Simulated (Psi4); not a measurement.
# InCl (SMILES [Cl][In]): B3LYP/def2-QZVPPD (density fitting, core potential, sweep point 7)

What is the vertical electron affinity of InCl at B3LYP/def2-QZVPPD (density fitting, core potential, sweep point 7)? 

The calculation is run with Psi4 1.11.

### 1 The structure to begin with

InCl has 2 atoms, charge 0, and is taken as a singlet. SMILES: `[Cl][In]`. The coordinates come from a PBE0-D4/def2-TZVP relaxation.

Bond lengths: Cl1–In2 2.414 Å.

### 2 The energy at B3LYP/def2-QZVPPD (density fitting, core potential, sweep point 7)

File job.dat:

```
memory 1600 mb

molecule {
  0 1
  Cl     0.000000     0.000000    -0.013930
  In     0.000000     0.000000     2.399590
  symmetry c1
}

set globals {
  basis def2-QZVPPD
  puream true
  scf_type df
  dft_radial_points 99
  dft_spherical_points 590
}

energy("b3lyp")
```

Command:

```bash
psi4 job.dat job.out -n 1
```

job.out:

```text
[...]
    !!!  WARNING: ECP capability is in beta. Please check occupations closely.  !!!
[...]
  Running in c1 symmetry.
[...]
  Nuclear repulsion =   78.274165620831809
[...]
  Multiplicity = 1
[...]
  Nalpha       = 19
  Nbeta        = 19
[...]
    Number of basis functions: 167
[...]
   @DF-RKS iter   1:  -650.33118107474058   -7.83407e-01   4.39572e-03 ADIIS/DIIS
[...]
   @DF-RKS iter   8:  -650.53468308005517   -6.22202e-08   5.10857e-07 DIIS
[...]
    Orbital Energies [Eh]
    ---------------------
    Doubly Occupied:
       1A   -101.477045     2A     -9.409037     3A     -7.166565
       4A     -7.164687     5A     -7.164687     6A     -4.681504
       7A     -3.084652     8A     -3.084652     9A     -3.078403
      10A     -0.792681    11A     -0.772486    12A     -0.772486
      13A     -0.767217    14A     -0.767217    15A     -0.739637
      16A     -0.386662    17A     -0.295740    18A     -0.295740
      19A     -0.263940
[...]
  @DF-RKS Final Energy:  -650.53468308005517
   => Energetics <=
    Nuclear Repulsion Energy =             78.2741656208318091
    One-Electron Energy =               -1127.5010844252117295
    Two-Electron Energy =                 435.0977475929993261
    DFT Exchange-Correlation Energy =     -36.4055118686746226
    Empirical Dispersion Energy =           0.0000000000000000
    VV10 Nonlocal Energy =                  0.0000000000000000
    Total Energy =                       -650.5346830800551743
[...]
 Multipole Moments:
 ------------------------------------------------------------------------------------
     Multipole            Electronic (a.u.)      Nuclear  (a.u.)        Total (a.u.)
 ------------------------------------------------------------------------------------
 L = 1.  Multiply by 2.5417464519 to convert [e a0] to [Debye]
 Dipole X            :         -0.0000046            0.0000000           -0.0000046
 Dipole Y            :          0.0000005            0.0000000            0.0000005
 Dipole Z            :         38.5036793          -37.0969316            1.4067476
 Magnitude           :                                                    1.4067476
[...]
```

Run time: 15 s. Hardware: 1 thread of Intel Xeon Platinum 8259CL at 2.50GHz (Skylake/Cascade Lake), shared host; peak memory 0.75 GiB.

### 3 The doublet anion

File input.in:

```
memory 1600 MB

molecule molecule1 {
  -1 2
  Cl     0.000000     0.000000    -0.013930
  In     0.000000     0.000000     2.399590
  symmetry c1
}

set {
  basis                def2-QZVPPD
  reference            uks
  puream               true
  scf_type             df
  dft_radial_points    99
  dft_spherical_points 590
  maxiter              100
}

result, w = energy("b3lyp", return_wfn=True)
```

Command:

```bash
psi4 input.in input.out -n 1
```

input.out:

```text
[...]
    !!!  WARNING: ECP capability is in beta. Please check occupations closely.  !!!
[...]
  Running in c1 symmetry.
[...]
  Nuclear repulsion =   78.274165620831809
[...]
  Multiplicity = 2
[...]
  Nalpha       = 20
  Nbeta        = 19
[...]
    Number of basis functions: 167
[...]
   @DF-UKS iter   1:  -650.18627614498746   -6.38502e-01   5.10998e-03 ADIIS/DIIS
[...]
   @DF-UKS iter  10:  -650.54616464646733   -5.45144e-08   1.48169e-07 DIIS
[...]
   @S^2 Observed:                7.522391438E-01
[...]
    Orbital Energies [Eh]
    ---------------------
    Alpha Occupied:
       1A   -101.307441     2A     -9.240018     3A     -6.997454
       4A     -6.995970     5A     -6.995583     6A     -4.472717
       7A     -2.877079     8A     -2.872155     9A     -2.872064
      10A     -0.612383    11A     -0.562445    12A     -0.562205
      13A     -0.561842    14A     -0.557741    15A     -0.547811
      16A     -0.208142    17A     -0.133011    18A     -0.132706
      19A     -0.085627    20A      0.049609
    Alpha Virtual:
      21A      0.089074    22A      0.101380    23A      0.113398
      24A      0.141608    25A      0.143077    26A      0.147487
[...]
  @DF-UKS Final Energy:  -650.54616464646733
   => Energetics <=
    Nuclear Repulsion Energy =             78.2741656208318091
    One-Electron Energy =               -1134.6538571987362047
    Two-Electron Energy =                 442.3686136176286254
    DFT Exchange-Correlation Energy =     -36.5350866861915193
    Empirical Dispersion Energy =           0.0000000000000000
    VV10 Nonlocal Energy =                  0.0000000000000000
    Total Energy =                       -650.5461646464673322
  UHF NO Occupations:
  HONO-2 :   18  A 1.9999487
  HONO-1 :   19  A 1.9989858
[...]
 Multipole Moments:
 ------------------------------------------------------------------------------------
     Multipole            Electronic (a.u.)      Nuclear  (a.u.)        Total (a.u.)
 ------------------------------------------------------------------------------------
 L = 1.  Multiply by 2.5417464519 to convert [e a0] to [Debye]
 Dipole X            :          0.0000099            0.0000000            0.0000099
 Dipole Y            :          0.0000039            0.0000000            0.0000039
 Dipole Z            :         37.3195793          -37.0969316            0.2226477
 Magnitude           :                                                    0.2226477
[...]
```

It took 28 s on 1 thread of Intel Xeon Platinum 8259CL at 2.50GHz (Skylake/Cascade Lake), shared host; peak memory 0.76 GiB.

### 4 Outcome

At B3LYP/def2-QZVPPD (density fitting, core potential, sweep point 7):

| quantity | value |
| --- | --- |
| singlet InCl: total energy | -650.53468 Eh |
| singlet InCl: dipole moment | 3.58 D |
| singlet InCl: HOMO energy | -7.18 eV |
| singlet InCl: LUMO energy | -2.09 eV |
| singlet InCl: HOMO–LUMO gap | 5.09 eV |
| doublet anion: total energy | -650.54616 Eh |
| doublet anion: HOMO energy (highest over α and β) | 1.35 eV |
| doublet anion: LUMO energy (lowest over α and β) | 2.42 eV |
| doublet anion: ⟨S²⟩ | 0.752 |
| vertical electron affinity (to the doublet anion) | 0.312 eV |

What this shows: At fixed nuclei the extra electron is bound by 0.31 eV (7.2 kcal/mol). The HOMO (doublet anion) lies at positive energy, 1.35 eV, from the functional's self-interaction, a short basis or an electron that isn't bound; only total energies against the neutral tell.
